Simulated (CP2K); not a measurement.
# BBrCl2 (SMILES ClB(Cl)Br) at PBE0/cc-pVDZ

What is the vertical ionisation energy of BBrCl2 at PBE0/cc-pVDZ? 

The results are computed with CP2K 2026.2.

1 further run of the same task is left out (set aside as unsound or not needed).

**1. The system as given**

BBrCl2: 4 atoms, total charge 0, spin state singlet. SMILES: `ClB(Cl)Br`. The coordinates come from a PBE0-D4/def2-TZVP relaxation.

Bond lengths: Cl1–B2 1.735 Å, B2–Cl3 1.735 Å, B2–Br4 1.901 Å. Angles: Cl1–B2–Cl3 120.1°, Cl1–B2–Br4 119.9°, Cl3–B2–Br4 119.9°.

**2. The energy at PBE0/cc-pVDZ**

job.inp

```
&GLOBAL
    PROJECT job
    RUN_TYPE ENERGY
    PRINT_LEVEL MEDIUM
&END GLOBAL
&FORCE_EVAL
    METHOD QUICKSTEP
    &DFT
        BASIS_SET_FILE_NAME ./cc_pvdz.basis
        POTENTIAL_FILE_NAME POTENTIAL
        &QS
            METHOD GAPW
            EPS_DEFAULT 1.0E-10
        &END QS
        &MGRID
            CUTOFF 280
            REL_CUTOFF 50
            NGRIDS 4
        &END MGRID
        &POISSON
            PERIODIC NONE
            POISSON_SOLVER MULTIPOLE
        &END POISSON
        &SCF
            SCF_GUESS ATOMIC
            EPS_SCF 1.0E-07
            MAX_SCF 150
            ADDED_MOS 10
            &DIAGONALIZATION
                ALGORITHM STANDARD
            &END DIAGONALIZATION
            &MIXING
                METHOD DIRECT_P_MIXING
                ALPHA 0.4
            &END MIXING
        &END SCF
        &XC
            &XC_FUNCTIONAL
                &HYB_GGA_XC_PBEH
                &END HYB_GGA_XC_PBEH
            &END XC_FUNCTIONAL
            &HF
                FRACTION 0.25
                &SCREENING
                    EPS_SCHWARZ 1.0E-10
                &END SCREENING
                &MEMORY
                    MAX_MEMORY 1050
                &END MEMORY
            &END HF
        &END XC
        &PRINT
            &MOMENTS
                PERIODIC F
                REFERENCE COM
                MAX_MOMENT 1
            &END MOMENTS
            &MO ON
                ENERGIES T
                OCCUPATION_NUMBERS T
                NDIGITS 6
                &EACH
                    QS_SCF 0
                &END EACH
                ADD_LAST NUMERIC
            &END MO
            &LOWDIN ON
            &END LOWDIN
            &HIRSHFELD OFF
            &END HIRSHFELD
            &MO_MOLDEN ON
                NDIGITS 8
            &END MO_MOLDEN
        &END PRINT
    &END DFT
    &SUBSYS
        &CELL
            ABC 8.6 9.7 9.7
            PERIODIC NONE
        &END CELL
        &COORD
            Cl     0.582100     0.666000     1.510800
            B      0.037200    -0.038100     0.022100
            Cl     0.444300    -1.679200    -0.365600
            Br    -1.008100     0.991100    -1.187600
        &END COORD
        &TOPOLOGY
            &CENTER_COORDINATES
            &END CENTER_COORDINATES
        &END TOPOLOGY
        &KIND Cl
            BASIS_SET cc-pVDZ
            POTENTIAL ALL
            LEBEDEV_GRID 194
            RADIAL_GRID 100
        &END KIND
        &KIND B
            BASIS_SET cc-pVDZ
            POTENTIAL ALL
            LEBEDEV_GRID 194
            RADIAL_GRID 100
        &END KIND
        &KIND Br
            BASIS_SET cc-pVDZ
            POTENTIAL ALL
            LEBEDEV_GRID 194
            RADIAL_GRID 100
        &END KIND
    &END SUBSYS
&END FORCE_EVAL
```

Launch:

```bash
$ OMP_NUM_THREADS=1 cp2k.psmp job.inp > job.out
```

The program printed:

```text
CP2K| version string:                                       CP2K version 2026.2
[...]
 GLOBAL| Method name                                                        CP2K
[...]
 GLOBAL| Run type                                                         ENERGY
[...]
 DFT| Spin restricted Kohn-Sham (RKS) calculation                            RKS
 DFT| Multiplicity                                                             1
[...]
 DFT| Charge                                                                   0
[...]
 FUNCTIONAL| HYB_GGA_XC_PBEH:
[...]
 QS| Method:                                                                GAPW
[...]
 QS| Density cutoff [a.u.]:                                                140.0
[...]
 QS| Relative density cutoff [a.u.]:                                        25.0
[...]
                             - Atoms:                                          4
[...]
                             - Spherical basis functions:                     77
[...]
 Number of electrons:                                                         74
[...]
     1 P_Mix/Diag. 0.40E+00   28.9     0.67609110     -3519.4621916064 -3.52E+03
[...]
    14 DIIS/Diag.  0.39E-07    0.9     0.00000005     -3518.8759636973  3.64E-12
  *** SCF run converged in    14 steps ***
[...]
  Overlap energy of the core charge distribution:               0.00000485890783
  Self energy of the core charge distribution:              -1105.06943044822697
  Core Hamiltonian energy:                                  -2612.67100746885308
  Hartree energy:                                             149.91385751176938
  Exchange-correlation energy:                                -17.94904027120264
  Hartree-Fock Exchange energy:                               -37.15352987190339
[...]
                     Mulliken Population Analysis
 #  Atom  Element  Kind  Atomic population                           Net charge
       1     Cl       1         17.030470                             -0.030470
       2     B        2          4.901113                              0.098887
       3     Cl       1         17.030032                             -0.030032
       4     Br       3         35.038385                             -0.038385
 # Total charge                             74.000000                  0.000000
[...]
  Dipole moment [Debye]
    X=  0.1495389E-01 Y= -0.2156407E-01 Z=  0.1945560E-01  Total=      0.0326672
 ENERGY| Total FORCE_EVAL ( QS ) energy [hartree]          -3518.875963697316820
[...]
```

It took 42 s on 1 thread of Arm Neoverse V2, shared host; peak memory 0.51 GiB.

**3. The doublet cation at the same level**

molecule.xyz

```xyz
4

Cl     0.582100     0.666000     1.510800
B      0.037200    -0.038100     0.022100
Cl     0.444300    -1.679200    -0.365600
Br    -1.008100     0.991100    -1.187600
```

mol.inp

```
&GLOBAL
  PROJECT mol
  RUN_TYPE ENERGY
  PRINT_LEVEL MEDIUM
&END

&FORCE_EVAL
  METHOD Quickstep
  &DFT
    BASIS_SET_FILE_NAME ./cc_pvdz.basis
    POTENTIAL_FILE_NAME POTENTIAL
    CHARGE 1
    MULTIPLICITY 2
    UKS T
    &QS
      METHOD GAPW
      EPS_DEFAULT 1.0E-10
    &END
    &MGRID
      CUTOFF 280
      REL_CUTOFF 50
      NGRIDS 4
    &END
    &POISSON
      PERIODIC NONE
      POISSON_SOLVER MULTIPOLE
    &END
    ! SCF settings
    &SCF
      SCF_GUESS ATOMIC
      EPS_SCF 1.0E-06
      MAX_SCF 40
      &OT
        MINIMIZER DIIS
        PRECONDITIONER FULL_ALL
      &END
      &OUTER_SCF
        EPS_SCF 1.0E-06
        MAX_SCF 10
      &END
    &END
    &XC
      &XC_FUNCTIONAL
        &HYB_GGA_XC_PBEH
        &END
      &END
      ! exact exchange
      &HF
        FRACTION 0.25
        &SCREENING
          EPS_SCHWARZ 1.0E-10
        &END
        &MEMORY
          MAX_MEMORY 1050
        &END
      &END
    &END
    ! extra output
    &PRINT
      &MOMENTS
        PERIODIC F
        REFERENCE COM
        MAX_MOMENT 1
      &END
      &MO_CUBES
        NLUMO 1
        NHOMO -1
        WRITE_CUBE F
      &END
      &LOWDIN ON
      &END
      &HIRSHFELD OFF
      &END
    &END
  &END
  &SUBSYS
    &CELL
      ABC 8.6 9.7 9.7
      PERIODIC NONE
    &END
    &TOPOLOGY
      COORD_FILE_NAME molecule.xyz
      COORD_FILE_FORMAT XYZ
      &CENTER_COORDINATES
      &END
    &END
    &KIND Cl
      BASIS_SET cc-pVDZ
      POTENTIAL ALL
      LEBEDEV_GRID 194
      RADIAL_GRID 100
    &END
    &KIND B
      BASIS_SET cc-pVDZ
      POTENTIAL ALL
      LEBEDEV_GRID 194
      RADIAL_GRID 100
    &END
    &KIND Br
      BASIS_SET cc-pVDZ
      POTENTIAL ALL
      LEBEDEV_GRID 194
      RADIAL_GRID 100
    &END
  &END
&END
```

Launch:

```bash
$ OMP_NUM_THREADS=1 cp2k.psmp -i mol.inp -o mol.out
```

The program printed:

```text
CP2K| version string:                                       CP2K version 2026.2
[...]
 GLOBAL| Method name                                                        CP2K
[...]
 GLOBAL| Run type                                                         ENERGY
[...]
 DFT| Spin unrestricted (spin-polarized) Kohn-Sham calculation               UKS
 DFT| Multiplicity                                                             2
[...]
 DFT| Charge                                                                   1
[...]
 FUNCTIONAL| HYB_GGA_XC_PBEH:
[...]
 QS| Method:                                                                GAPW
[...]
 QS| Density cutoff [a.u.]:                                                140.0
[...]
 QS| Relative density cutoff [a.u.]:                                        25.0
[...]
                             - Atoms:                                          4
[...]
                             - Spherical basis functions:                     77
[...]
 Number of electrons:                                                         37
[...]
     1 OT DIIS     0.15E+00   29.7     0.34935706     -3378.8826345906 -3.38E+03
[...]
    25 OT DIIS     0.15E+00    1.6     0.00000074     -3518.4785111994 -7.35E-09
  *** SCF run converged in    25 steps ***
[...]
  Overlap energy of the core charge distribution:               0.00000485890783
  Self energy of the core charge distribution:              -1105.06943044822697
  Core Hamiltonian energy:                                  -2612.99163935420347
  Hartree energy:                                             150.27945745768417
  Exchange-correlation energy:                                -17.66903603409887
  Hartree-Fock Exchange energy:                               -37.05599370117528
[...]
                     Mulliken Population Analysis
 #  Atom  Element  Kind  Atomic population (alpha,beta) Net charge  Spin moment
       1     Cl       1         8.509801     8.268751     0.221448     0.241050
       2     B        2         2.398075     2.478874     0.123051    -0.080799
       3     Cl       1         8.510041     8.268194     0.221765     0.241847
       4     Br       3        17.582083    16.984181     0.433737     0.597902
 # Total charge and spin       37.000000    36.000000     1.000000     1.000000
[...]
  Dipole moment [Debye]
    X=  0.2344034E+00 Y= -0.2400011E+00 Z=  0.2794080E+00  Total=      0.4365940
[...]
 HOMO - LUMO gap [eV] :    2.162465
 ENERGY| Total FORCE_EVAL ( QS ) energy [hartree]          -3518.478511199446075
[...]
```

It took 2.3 min on 1 thread of Arm Neoverse V2, shared host; peak memory 0.62 GiB.

**4. Outcome**

Level: PBE0/cc-pVDZ.

```
                                          quantity           value
                      singlet BBrCl2: total energy  -3518.87596 Eh
                     singlet BBrCl2: dipole moment          0.03 D
                       singlet BBrCl2: HOMO energy        -8.52 eV
                       singlet BBrCl2: LUMO energy        -1.58 eV
                     singlet BBrCl2: HOMO–LUMO gap         6.94 eV
                      doublet cation: total energy  -3518.47851 Eh
doublet cation: HOMO energy (highest over α and β)       -15.23 eV
 doublet cation: LUMO energy (lowest over α and β)       -13.07 eV
                              doublet cation: ⟨S²⟩           0.753
vertical ionisation energy (to the doublet cation)       10.815 eV
```

**Reading.** The vertical ionisation energy comes to 10.82 eV (1044 kJ/mol). −ε(HOMO) before ionisation, 8.52 eV, is 2.30 eV below this ionisation energy.
